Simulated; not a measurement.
# Sr2SO (ordered alloy on rocksalt lattice): optics runs under varied settings, part 2 of 2

Aim: run 3 optics inputs for Sr2SO (ordered alloy on rocksalt lattice) as typed, and read from each log whether it ends well.

Plane waves, PAW; the settings change from run to run, as each input shows. Earlier steps stand in the parts before.

### Step 4. Try 3

input.yaml

```yaml
crystal:
  lattice:
    - [4.0208837638, 0.0, 0.0]
    - [0.0, 4.0208837638, 0.0]
    - [0.0, 0.0, 5.691892695]
  atoms:
    - { symbol: O, position: [0.0, 0.0, 0.0] }
    - { symbol: Sr, position: [0.0, 0.0, 0.5] }
    - { symbol: S, position: [0.5, 0.5, 0.5] }
    - { symbol: Sr, position: [0.5, 0.5, 0.0] }
kpoints:
  mp_grid: { grid: [4, 4, 2] }
hamiltonian:
  xc: r2scan
scf:
  occupations: { method: fixed }
output:
  optics:
    e_range: [0, 15]
    de: 0.1
    sigma: 0.25
    scissors: 0.6
    scheme: gaussian
    bands: { spectra_wanted_up_to: 15 }
    kdotp_interpolation: "off"
  write_density: true
  write_potential: true
  elf: true
  volumetric_format: npy
```

On the command line:

```
$ dft run input.yaml --threads 4 --pin off --max-ram 3686MiB --backend cpu --events-out ev --progress --plain --runs-dir out
```

Standard output:

```text
Warning: RAYON_NUM_THREADS=4 ignored (pool sized by the plan → 4); use --threads N
Engine: dft, aarch64-unknown-linux-gnu
Pseudopotentials: kind: paw
Pseudopotential: O, paw, valence charge 6, recommended cutoff 500 eV (meta_gga), O.paw
Pseudopotential: Sr, paw, valence charge 10, recommended cutoff 500 eV (meta_gga), Sr.paw
Pseudopotential: S, paw, valence charge 6, recommended cutoff 500 eV (meta_gga), S.paw
Functional definition: r2SCAN
  parameter k0 = 0.174
  parameter k1 = 0.065
  parameter a1 = 4.9479
  exchange = r2scan_x(k0 = k0, k1 = k1, a1 = a1)
  correlation = r2scan_c
Crystal: 4 atoms, lattice volume = 92.024 Å³
Basis set: ecut = 500 eV, 2373 PW (Γ), exchange–correlation on 120×120×180 points (64 copies of the dense FFT grid, shifted against one another)
Bands: 20, of which v1, the nominal top of the filled ones, is band 16 counted from 1 (15 counted from 0)
Symmetry: 16 space group operations
Space group: P4/mmm (ITA 123), of the structure as read, at distance tolerance 4.5e-5 Å
k-points: 12 of 32
Non-local potential: O, projectors of the file, l = 0: 2, l = 1: 2, l = 2: 1
Non-local potential: Sr, projectors of the file, l = 0: 3, l = 1: 2, l = 2: 2
Non-local potential: S, projectors of the file, l = 0: 2, l = 1: 2, l = 2: 2
PAW form: soft (Blöchl's): semilocal exchange-correlation on the pseudo side does not see the compensation charge
PAW frozen core: O, regenerated for the run's functional (the file was generated under x = pbe(κ = 0.804, μ = 0.2195149727645171), c = pbe(β = 0.06672455060314922))
PAW frozen core: Sr, regenerated for the run's functional (the file was generated under x = pbe(κ = 0.804, μ = 0.2195149727645171), c = pbe(β = 0.06672455060314922))
PAW frozen core: S, regenerated for the run's functional (the file was generated under x = pbe(κ = 0.804, μ = 0.2195149727645171), c = pbe(β = 0.06672455060314922))
PAW one-centre angular grid: O, 302 points (default); XC on 160 Gauss nodes
PAW one-centre angular grid: Sr, 302 points (default); XC on 160 Gauss nodes
PAW one-centre angular grid: S, 302 points (default); XC on 160 Gauss nodes
Initial density: superposition of atomic densities (neutral atoms: chi_scale 0, normalization atom), corrected by the library's trained network
Initial wavefunctions: pseudopotential atomic-orbital guess
Functional: x = r2scan, c = r2scan; τ floored in thin density (d = 2e-4 eV/Å³)
SCF iter   1: F=—  HF=-8591.714161 eV  |F-HF|=—  |Δ(HF+E_count)|=         —  Δρ=6.79e-3  dr2=6.38e-2  dr2_τ=5.26e-2  ethr=1.77e-3  ⟨swp⟩=5.4  Hψ=1155  notcnv=0  defer=18
preconditioner: auto → Resta (q_TF=auto, 2.288 Å⁻¹)  ε∞=2.9  [insulator: Δε(μ)=2.877 eV  Ē_g=14.700 eV  n_scr=20 (ndim 8)  ℏωp=20.5 eV  f_vac=0.000  ε∞_Penn≈2.9]
SCF iter   2: F=—  HF=-8591.831066 eV  |F-HF|=—  |Δ(HF+E_count)|=   1.17e-1  Δρ=5.30e-3  dr2=1.21e-2  dr2_τ=4.08e-3  ethr=1.99e-4  ⟨swp⟩=2.9  Hψ=561  notcnv=0  defer=22
SCF iter   3: F=—  HF=-8591.829742 eV  |F-HF|=—  |Δ(HF+E_count)|=   1.32e-3  Δρ=2.00e-3  dr2=3.10e-3  dr2_τ=2.10e-4  ethr=3.79e-5  ⟨swp⟩=2.2  Hψ=371  notcnv=0  defer=23
SCF iter   4: F=—  HF=-8591.829482 eV  |F-HF|=—  |Δ(HF+E_count)|=   2.60e-4  Δρ=4.95e-4  dr2=1.45e-4  dr2_τ=2.22e-5  ethr=9.70e-6  ⟨swp⟩=2.9  Hψ=360  notcnv=0  defer=24
SCF iter   5: F=—  HF=-8591.829508 eV  |F-HF|=—  |Δ(HF+E_count)|=   2.60e-5  Δρ=1.01e-4  dr2=7.82e-6  dr2_τ=4.68e-7  ethr=4.53e-7  ⟨swp⟩=2.2  Hψ=389  notcnv=0  defer=24
SCF iter   6: F=—  HF=-8591.829514 eV  |F-HF|=—  |Δ(HF+E_count)|=   6.33e-6  Δρ=1.45e-5  dr2=1.83e-7  dr2_τ=1.73e-8  ethr=2.44e-8  ⟨swp⟩=2.1  Hψ=408  notcnv=0  defer=11
SCF iter   7: F=—  HF=-8591.829507 eV  |F-HF|=—  |Δ(HF+E_count)|=   7.06e-6  Δρ=2.60e-6  dr2=7.67e-9  dr2_τ=1.49e-9  ethr=5.71e-10  ⟨swp⟩=2.2  Hψ=427  notcnv=0  defer=9
SCF iter   8: F=—  HF=-8591.829507 eV  |F-HF|=—  |Δ(HF+E_count)|=   1.66e-9  Δρ=3.80e-7  dr2=1.20e-10  dr2_τ=1.46e-11  ethr=2.40e-11  ⟨swp⟩=2.1  Hψ=341  notcnv=0  defer=9
SCF iter   9: F=—  HF=-8591.829507 eV  |F-HF|=—  |Δ(HF+E_count)|=  1.02e-10  Δρ=1.36e-7  dr2=1.57e-11  dr2_τ=4.82e-12  ethr=1.00e-12  ⟨swp⟩=8.5  Hψ=1312  notcnv=0
SCF iter  10: F=-8591.829507 eV  HF=-8591.829507 eV  |F-HF|=0.00e0  |Δ(HF+E_count)|=  1.82e-11  Δρ=1.85e-8  dr2=3.03e-13  dr2_τ=2.70e-14  ethr=1.00e-12  ⟨swp⟩=3.0  Hψ=525  notcnv=0
SCF 1 converged in 10 iterations: F = -8591.829507 eV  dr2 = 3.03e-13
NSCF: frozen V_eff on 12 k-points
SCF converged after 10 iterations
Free energy (F): -8591.829507 eV
Harris-Foulkes:  -8591.829507 eV  (|F-HF|=0.00e0)
Internal energy: -8591.829507 eV  (E = F + TS)
E sigma→0 (E₀):  -8591.829507 eV
Fermi energy:    6.310855 eV
--- Per-component energies (eV) ---
  E_band       = -195.389937
  E_kinetic    = 776.036995
  E_local      = -1685.587581  (includes V_loc(G=0)·N_el)
  E_nonlocal   = 478.266946
  E_hartree    = 444.816694
  E_xc         = -495.554028
  E_vxc        = -560.314683  (∫ρ·V_xc dr)
  E_paw        = -6199.854468  (= ΣΔE_a)
  E_vpaw       = -123.961287  (= ΣTr[D̂ρ^β])
  E_aug_tail   = 0.000958  (compensation charges beyond the density's cutoff)
  E_vtau       = 30.535339  (kinetic-family band-sum trace: ∫τ·v_τ [+ j·A + Jᵃ·Aᵃ] dr)
  E_ewald      = -1909.521242
  E_core_change = -0.433781  (= ΣΔE_core)
  E_smearing   = -0.000000  (= −TS)
  E_closure    = -0.000000  (closes the sum)
  Σ components = -8591.829507   (vs F -8591.829507, Δ=0.00e0)
--- Band table (eV; the first three rows and the last of 12) ---
  k-point 0: bands = ["-28.2062", "-28.1206", "-9.9088", "-9.6367", "-9.6367", "-9.4457", "-9.4457", "-9.4249", "-9.2760", "-5.6227", "4.8626", "5.6077", "5.6077", "6.2668", "6.3109", "6.3109", "8.9219", "9.9126", "11.4343", "11.4343"]
  k-point 1: bands = ["-28.1972", "-28.1291", "-9.9741", "-9.9366", "-9.5960", "-9.5960", "-9.4866", "-9.4866", "-8.7612", "-5.2191", "3.8592", "5.4051", "5.5179", "5.5179", "6.2104", "6.2104", "9.2913", "10.8933", "11.2109", "12.3293"]
  k-point 2: bands = ["-28.1962", "-28.1170", "-10.0041", "-9.8666", "-9.8529", "-9.5937", "-9.4596", "-9.4466", "-8.7823", "-5.1786", "4.3629", "4.8856", "5.0194", "5.6261", "6.0113", "6.0969", "10.3491", "11.1290", "11.1431", "11.8882"]
  k-point 11: bands = ["-28.1748", "-28.0996", "-9.9181", "-9.8834", "-9.8316", "-9.8316", "-9.6588", "-9.6588", "-8.7354", "-5.0263", "4.2514", "4.7048", "4.7048", "5.6172", "5.7777", "5.7777", "10.9265", "10.9265", "12.4838", "12.4838"]
```

It took 5.5 s on 4 threads of Arm Neoverse V2, shared host; peak memory 0.5 GiB.

From the head of optics.tsv:

```
# eps_inf(xx yy zz) = 4.131120 4.131120 4.475829
# eps_inf_bands = all
# eps_inf_summed_bands(xx yy zz) = 4.095682 4.095682 4.440042
# eps_inf_completed(xx yy zz) = 4.131120 4.131120 4.475829
# eps_inf_relative_error = 0.0873
# f_sum_n_eff(xx yy zz) = 26.238201 26.238201 27.085366 of n_electrons = 32.000000
# n_bands = 49
# n_bands_set_by = photon_energy
# valid_up_to_ev = 23.973461
# least_direct_gap_ev = 2.611004e0 at k(fractional) = 0.000000 0.000000 0.000000, k_point = 0, channel = 0, bands = 15 16 (counted from 0)
```

The dielectric function from optics.tsv (yy equals xx), one row in 8 (narrow peaks fall between the rows):

```tsv
E (eV)	ε₂ xx	ε₂ zz	ε₁ xx	ε₁ zz
2.70	0.00	0.00	4.83	5.25
3.50	0.62	1.28	6.07	6.90
4.30	4.14	2.97	5.00	7.04
5.10	0.80	1.91	5.28	6.07
5.90	4.94	4.61	5.09	4.14
6.70	3.01	2.98	3.25	3.58
7.50	5.47	5.96	1.60	1.26
8.30	4.59	5.41	4.13	5.24
9.10	4.14	8.45	1.17	-3.54
9.90	4.07	3.02	0.68	-0.66
10.70	2.57	3.03	-0.57	-0.72
11.50	3.42	2.35	-1.41	-0.66
12.30	0.91	1.18	-0.87	-0.80
13.10	0.64	0.43	0.18	0.23
13.90	0.67	0.92	0.24	0.21
14.70	1.08	1.04	0.65	0.85
```

Tallest peaks of ε₂ (mean of the periodic axes): 5.1 at 6.10 eV, 6.3 at 7.40 eV, 7.1 at 8.60 eV.

### Step 5. How the runs ended

This closing draws on all 2 parts.

| try | settings | ended | result | time |
| --- | --- | --- | --- | --- |
| 1 | r2SCAN, 6×6×4, fermi-dirac width 0.03 eV, scissors 2.5 eV | converged | ε∞ 2.21 (xx, yy), 2.25 (zz); tallest peak of ε₂: not reached: the spectrum is complete only to 7.2 eV (peaks narrower than the grid or mesh resolves) | 25 s |
| 2 | PBEsol, 4×4×4, fermi-dirac width 0.15 eV, scissors 2.5 eV | converged | ε∞ 2.48 (xx, yy), 2.55 (zz); tallest peak of ε₂: not reached: the spectrum is complete only to 5.6 eV | 7.4 s |
| 3 | r2SCAN, 4×4×2, gaussian width 0.25 eV, scissors 0.6 eV | converged | ε∞ 4.13 (xx, yy), 4.48 (zz); tallest peak of ε₂: 7.1 at 8.60 eV | 5.5 s |

3 converged. Among the runs without a faulty setting ε∞ spans 2.23 (r2SCAN, scissors 2.5 eV) to 4.25 (r2SCAN, scissors 0.6 eV); meshes, bands summed and other settings differ too, as the inputs show. These values shouldn't be quoted for the material: the settings weren't chosen for accuracy.
